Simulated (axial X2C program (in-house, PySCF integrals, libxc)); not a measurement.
# All-electron X2C curves of TaTe

What are the state, bond length, wavenumber and bond energy of TaTe, and what does spin–orbit coupling change?

Method: all-electron X2C, Ta dyall-cv3z, Te dyall-cv3z; program: an in-house X2C program for linear molecules on PySCF integrals.

All values are calculated.

**1. Set-up**

task.json reads:

```json
{
 "zs": [
  73,
  52
 ],
 "q": 0,
 "bas": [
  "dyall-cv3z",
  "dyall-cv3z"
 ],
 "levels": [
  "PBE0",
  "HF",
  "LDA"
 ],
 "cc": true,
 "r0": 2.54,
 "thr": -1.0,
 "nmax": 110,
 "npts": 10,
 "nst": 2,
 "ntry": 8
}
```

Keys: zs atomic numbers; q charge; bas basis sets; levels methods (HF also brings MP2); cc coupled cluster on or off; r0 starting distance in Å; thr threshold in hartree for freezing inner shells (an s shell follows its p shell); nmax most natural virtual spinors; npts points asked for on the curve; nst determinants followed; ntry starts of the search.

On the command line:

```sh
$ python so2c.py task.json out
```

Spin-free means the one-electron spin-free X2C Hamiltonian; two-component (2c) means X2C with spin–orbit coupling and atomic mean-field two-electron Coulomb and Gaunt terms. Basis: Ta dyall-cv3z contracted to [13s14p9d7f4g], Te dyall-cv3z contracted to [11s12p8d4f1g]; Gaussian nuclei, density fitting. Masses: Ta 180.948 u, Te 129.906 u.

Notation: σ, π±, δ± give the projection m of an orbital's angular momentum (0, ±1, ±2), α and β its spin, Λ and M_S the sums; ω is the projection of a spinor's total angular momentum and Ω the sum. Logs are in hartree.

The results follow Hamiltonian by Hamiltonian and level by level.

**2. State search with PBE0**

Determinants are compared with PBE0 at 2.540 Å.

Spin-free determinants:

```csv
ΔE (eV),state,open shells
0.00,"M_S = 3/2, Λ = 0","beyond closed shells: σα, δ+α, δ-α"
0.43,"M_S = 1/2, Λ = 2",beyond closed shells: δ+α
0.59,"M_S = 3/2, Λ = 3","beyond closed shells: σα, π+α, δ+α"
0.67,"M_S = 3/2, Λ = 1","beyond closed shells: σα, π-α, δ+α"
1.14,"M_S = 3/2, Λ = 2","beyond closed shells: 2 × σα, δ+α"
1.27,"M_S = 1/2, Λ = 0","beyond closed shells: σβ, δ+α, δ-α"
1.58,"M_S = 3/2, Λ = 1","beyond closed shells: π+α, δ+α, δ-α"
```

Two-component determinants:

```
ΔE (eV)    state                                        open shells
   0.00  Ω = 3/2   excess of +ω over −ω: ω = 1/2, ω = -3/2, ω = 5/2
   0.14  Ω = 3/2                      excess of +ω over −ω: ω = 3/2
   0.61  Ω = 5/2                      excess of +ω over −ω: ω = 5/2
   0.61  Ω = 1/2                      excess of +ω over −ω: ω = 1/2
   0.87  Ω = 1/2        excess of +ω over −ω: 2 × ω = -1/2, ω = 3/2
   0.96  Ω = 9/2    excess of +ω over −ω: ω = 1/2, ω = 3/2, ω = 5/2
   1.24  Ω = 1/2  excess of +ω over −ω: ω = -1/2, ω = -3/2, ω = 5/2
```

**3. PBE0, spin-free**

State followed: M_S = 3/2, Λ = 0 (beyond closed shells: σα, δ+α, δ-α). The scan is laid around 2.482 Å, a first estimate of the minimum, and this SCF restarts from the orbitals of the search.

The SCF at the reference distance of 2.482 Å:

```text
spin-free X2C-1e  PBE0
basis functions 309  fitting functions 1535  grid points 5802
iter        total energy     max residual
   1     -22394.001417304     1.02e+01
   2     -22398.684678468     4.86e-02
   3     -22398.543033258     9.32e-02
   4     -22398.742631342     2.52e-02
   5     -22398.759515683     1.49e-02
   6     -22398.764354544     4.50e-03
   7     -22398.765153078     8.73e-04
   8     -22398.765169167     1.70e-04
   9     -22398.765170696     5.40e-05
  10     -22398.765171085     4.52e-05
  11     -22398.765171238     8.11e-06
  12     -22398.765171255     3.43e-06
  13     -22398.765171259     1.23e-06
  14     -22398.765171260     6.34e-07
converged
one-electron -32359.45733041  Coulomb 9649.40064003  exact exchange -122.60288839  xc functional -375.43544448  nuclear repulsion 809.32985200
```

Along the bond, energies from the lowest point:

```csv
R (Å),E (eV),μ (D),HOMO (eV),LUMO (eV),iterations
2.159,1.4318,-3.62,-4.87,-2.20,15
2.259,0.5784,-3.92,-5.00,-2.31,15
2.333,0.2203,-4.15,-5.10,-2.39,14
2.408,0.0422,-4.37,-5.21,-2.48,13
2.482,0.0000,-4.58,-5.32,-2.57,14
2.569,0.0778,-4.81,-5.43,-2.71,15
2.656,0.2520,-5.00,-5.53,-2.84,15
2.767,0.5677,-5.20,-5.63,-3.01,16
2.904,1.0288,-5.34,-5.71,-3.18,18
3.103,1.7403,-5.32,-5.61,-3.40,19
```

Dipoles are positive if Te is the positive end.

Outer orbitals at the reference distance:

| symmetry | occupied | ε (eV) | atomic character |
| --- | --- | --- | --- |
| σα | yes | -28.41 | 100% Ta f |
| π+α | yes | -28.38 | 100% Ta f |
| π-α | yes | -28.38 | 100% Ta f |
| δ-α | yes | -28.29 | 100% Ta f |
| δ+α | yes | -28.29 | 100% Ta f |
| σβ | yes | -28.19 | 100% Ta f |
| π+β | yes | -28.18 | 100% Ta f |
| π-β | yes | -28.18 | 100% Ta f |
| φ+α | yes | -28.13 | 100% Ta f |
| φ-α | yes | -28.13 | 100% Ta f |
| δ+β | yes | -28.10 | 100% Ta f |
| δ-β | yes | -28.10 | 100% Ta f |
| φ+β | yes | -27.82 | 100% Ta f |
| φ-β | yes | -27.82 | 100% Ta f |
| σβ | yes | -16.03 | 68% Te s, 10% Ta d, 10% Ta p |
| σα | yes | -15.76 | 66% Te s, 11% Ta d, 10% Ta p |
| σα | yes | -7.76 | 59% Te p, 23% Ta s, 9% Ta d |
| σβ | yes | -7.48 | 66% Te p, 14% Ta s, 13% Ta d |
| π+α | yes | -6.48 | 53% Te p, 36% Ta d, 5% Ta p |
| π-α | yes | -6.48 | 53% Te p, 36% Ta d, 5% Ta p |
| π+β | yes | -6.47 | 68% Te p, 19% Ta d, 6% Ta f |
| π-β | yes | -6.47 | 68% Te p, 19% Ta d, 6% Ta f |
| σα | yes | -6.19 | 46% Ta d, 43% Ta s, 5% Te p |
| δ+α | yes | -5.32 | 99% Ta d |
| δ-α | yes | -5.32 | 99% Ta d |
| σβ | no | -2.57 | 61% Ta s, 26% Ta p, 6% Te p |
| π-α | no | -2.56 | 53% Ta d, 26% Ta p, 16% Te p |
| π+α | no | -2.56 | 53% Ta d, 26% Ta p, 16% Te p |
| σα | no | -2.40 | 45% Ta p, 28% Ta d, 16% Te p |

PBE0 fields in the half plane through the axis: z from -2.4 to 4.8 Å across, distance from the axis 0.15 to 2.25 Å upwards; Ta lies at z = 0 and Te at z = 2.482 Å; the ELF is damped to zero where the density is low.

log10 density (e/bohr³). Ten even steps from '0' (-4.14 ) to '9' (1.79 ):
```
0001122222222222222211000
0011222333222233332221100
0112233333333333333322210
0112333444433444444333211
1122334454444444554443221
1123345665544455555443321
1223456777655556776544322
1223456898655567987544322
```

ELF. Ten even steps from ' ' (0.00 ) to '@' (0.78 ):
```
      ..::==++++++==--::::::--==++++==--::..      
    ..::==++******++==----++**########**==--..    
    ..::==++**####**====++##%%%%@@@@@@%%##++--..  
    ..::::--++****++--==**%%@@@@@@@@@@@@@@##++::  
    ........--++**==::--##@@%%##****%%@@@@%%**==..
    ........==##%%**--::##%%++------==##@@@@##++::
  ........==##++==++**--####::##@@@@====@@@@%%**::
......::--####**--****==**++--@@@@::%%--%%@@%%**--
```

Re = 2.472 Å, ωe = 261.5 cm⁻¹, ωexe = 0.386 cm⁻¹, Be = 0.03648 cm⁻¹, De = 4.10 eV, μ = -4.55 D.

**4. HF, spin-free**

Output at 2.482 Å:

```text
spin-free X2C-1e  HF
basis functions 309  fitting functions 1535  grid points 5802
iter        total energy     max residual
   1     -22391.138391955     5.85e-01
   2     -22391.199520738     2.40e-02
   3     -22391.202473497     2.54e-02
   4     -22391.205506839     1.84e-03
   5     -22391.205980710     1.95e-03
   6     -22391.206207881     1.14e-03
   7     -22391.206397717     6.83e-04
   8     -22391.206549986     5.72e-04
   9     -22391.206658697     3.06e-04
  10     -22391.206691578     1.20e-04
  11     -22391.206695671     5.85e-05
  12     -22391.206696655     3.09e-05
  13     -22391.206696828     1.09e-05
  14     -22391.206696840     5.06e-06
  15     -22391.206696845     3.58e-06
  16     -22391.206696846     1.92e-06
converged
one-electron -32360.70262552  Coulomb 9650.88784901  exact exchange -490.72177233  xc functional 0.00000000  nuclear repulsion 809.32985200
```

No constants are quoted: the dipole of the solution doesn't run smoothly along the scan, a sign that its character may change, so the fit is set aside.

**5. LDA, spin-free**

The SCF at the reference distance of 2.482 Å:

```text
spin-free X2C-1e  LDA
basis functions 309  fitting functions 1535  grid points 5802
iter        total energy     max residual
   1     -22382.964407786     1.34e+00
   2     -22382.979712527     2.18e-02
   3     -22382.795758856     6.35e-02
   4     -22382.878714411     5.76e-02
   5     -22382.992454863     6.84e-03
   6     -22382.992585977     6.58e-03
   7     -22382.993765144     2.47e-03
   8     -22382.994000339     2.83e-04
   9     -22382.994002471     1.15e-04
  10     -22382.994002875     2.80e-05
  11     -22382.994002893     1.06e-05
  12     -22382.994002900     1.11e-06
  13     -22382.994002900     1.92e-07
converged
one-electron -32356.45051909  Coulomb 9646.14501935  exact exchange 0.00000000  xc functional -482.01835516  nuclear repulsion 809.32985200
```

Re = 2.450 Å, ωe = 263.3 cm⁻¹, ωexe = 0.399 cm⁻¹, Be = 0.03714 cm⁻¹, De = 5.18 eV, μ = -3.34 D.

**6. Correlated methods, spin-free**

Correlated methods: 11 electrons correlated (frozen shells, counted by type: Ta 5 s, 4 p, 2 d, 1 f; Te 4 s, 3 p, 2 d), 365 virtual spinors in MP2, 110 natural virtuals in coupled cluster.

Output of the correlated part at 2.482 Å:

```text
correlated 11  virtual 365  natural virtual 110  E(MP2) -0.223175621  MP2 remainder -0.006081638
iter   CCSD correlation   residual
   1     -0.217839488   1.88e-01
   2     -0.226741471   1.09e-01
   3     -0.231655902   4.91e-02
   4     -0.232710221   2.34e-02
   5     -0.233175433   1.15e-02
   6     -0.233315574   5.83e-03
   7     -0.233365682   3.19e-03
   8     -0.233403209   1.48e-03
   9     -0.233395341   7.68e-04
  10     -0.233400634   4.04e-04
  11     -0.233393111   2.08e-04
  12     -0.233393654   1.08e-04
  13     -0.233392485   5.87e-05
  14     -0.233391821   3.13e-05
  15     -0.233391697   1.71e-05
  16     -0.233391390   9.76e-06
  17     -0.233391274   5.22e-06
  18     -0.233391204   3.38e-06
  19     -0.233391107   2.07e-06
  20     -0.233391119   1.10e-06
(T) -0.017869815  T1 0.0654  D1 0.1090  max T2 0.089
```

T1 in the output is the amplitude norm over the root of the electron number; divide by √2 for the Lee–Taylor value.

MP2: No constants are quoted: the dipole of the HF reference doesn't run smoothly along the scan, a sign that its character may change, so the fit is set aside.

CCSD: No constants are quoted: the dipole of the HF reference doesn't run smoothly along the scan, a sign that its character may change, so the fit is set aside.

CCSD(T): No constants are quoted: the dipole of the HF reference doesn't run smoothly along the scan, a sign that its character may change, so the fit is set aside.

**7. A higher determinant, spin-free**

State: M_S = 1/2, Λ = 2 (beyond closed shells: δ+α).

Output at the reference distance:

```text
spin-free X2C-1e  PBE0
basis functions 309  fitting functions 1535  grid points 5802
iter        total energy     max residual
   1     -22393.870277873     1.03e+01
   2     -22398.649788195     5.66e-02
   3     -22398.316850923     1.39e-01
   4     -22398.706293552     3.38e-02
   5     -22398.741853162     1.85e-02
   6     -22398.748179314     7.79e-03
   7     -22398.750656658     1.21e-03
   8     -22398.750690913     3.32e-04
   9     -22398.750695594     1.73e-04
  10     -22398.750698622     9.74e-05
  11     -22398.750700652     3.32e-05
  12     -22398.750701244     2.01e-05
  13     -22398.750701401     6.77e-06
  14     -22398.750701411     1.82e-06
  15     -22398.750701412     1.25e-06
converged
one-electron -32354.85666891  Coulomb 9644.67340557  exact exchange -122.56281341  xc functional -375.33447666  nuclear repulsion 809.32985200
```

```csv
R (Å),E above the lowest PBE0 point (eV)
2.159,1.620
2.259,0.828
2.333,0.519
2.408,0.389
2.482,0.394
2.569,0.522
2.656,0.740
2.767,1.094
2.904,1.565
```

Re = 2.441 Å, ωe = 275.8 cm⁻¹, ωexe = 0.477 cm⁻¹, Be = 0.03742 cm⁻¹, μ = -2.73 D. ⟨S²⟩ = 0.83 against 0.75 for a pure state, so this determinant mixes spins. Te = 0.38 eV. As a difference of two determinants it need not be a gap between pure terms.

**8. The spin-free curves together**

Energy (eV) of the followed determinant, spin-free, from each level's lowest point:

```csv
R (Å),PBE0,HF (dipole not smooth),MP2 (HF's dipole not smooth),CCSD (HF's dipole not smooth),CCSD(T) (HF's dipole not smooth),LDA
2.159,1.432,1.839,1.592,n/a,n/a,1.220
2.259,0.578,0.825,0.671,0.725,0.753,0.452
2.333,0.220,0.368,0.273,0.308,0.327,0.146
2.408,0.042,0.108,0.065,0.081,0.091,0.009
2.482,0.000,0.000,0.000,0.000,0.000,0.000
2.569,0.078,0.018,0.065,0.043,0.031,0.107
2.656,0.252,0.143,0.281,0.194,0.173,0.301
2.767,0.568,0.361,0.940,0.519,0.502,0.633
2.904,1.029,0.620,1.611,n/a,n/a,1.101
3.103,1.740,0.997,2.321,n/a,n/a,1.808
```

[end of part 1 of 2]

Timing: 13 timed runs behind this (inputs of 2 atoms) took 8.1 s to 4.8 min of wall time each (median 46 s), on one thread of Arm Neoverse V1. The hosts were shared with other jobs, which can slow a run.
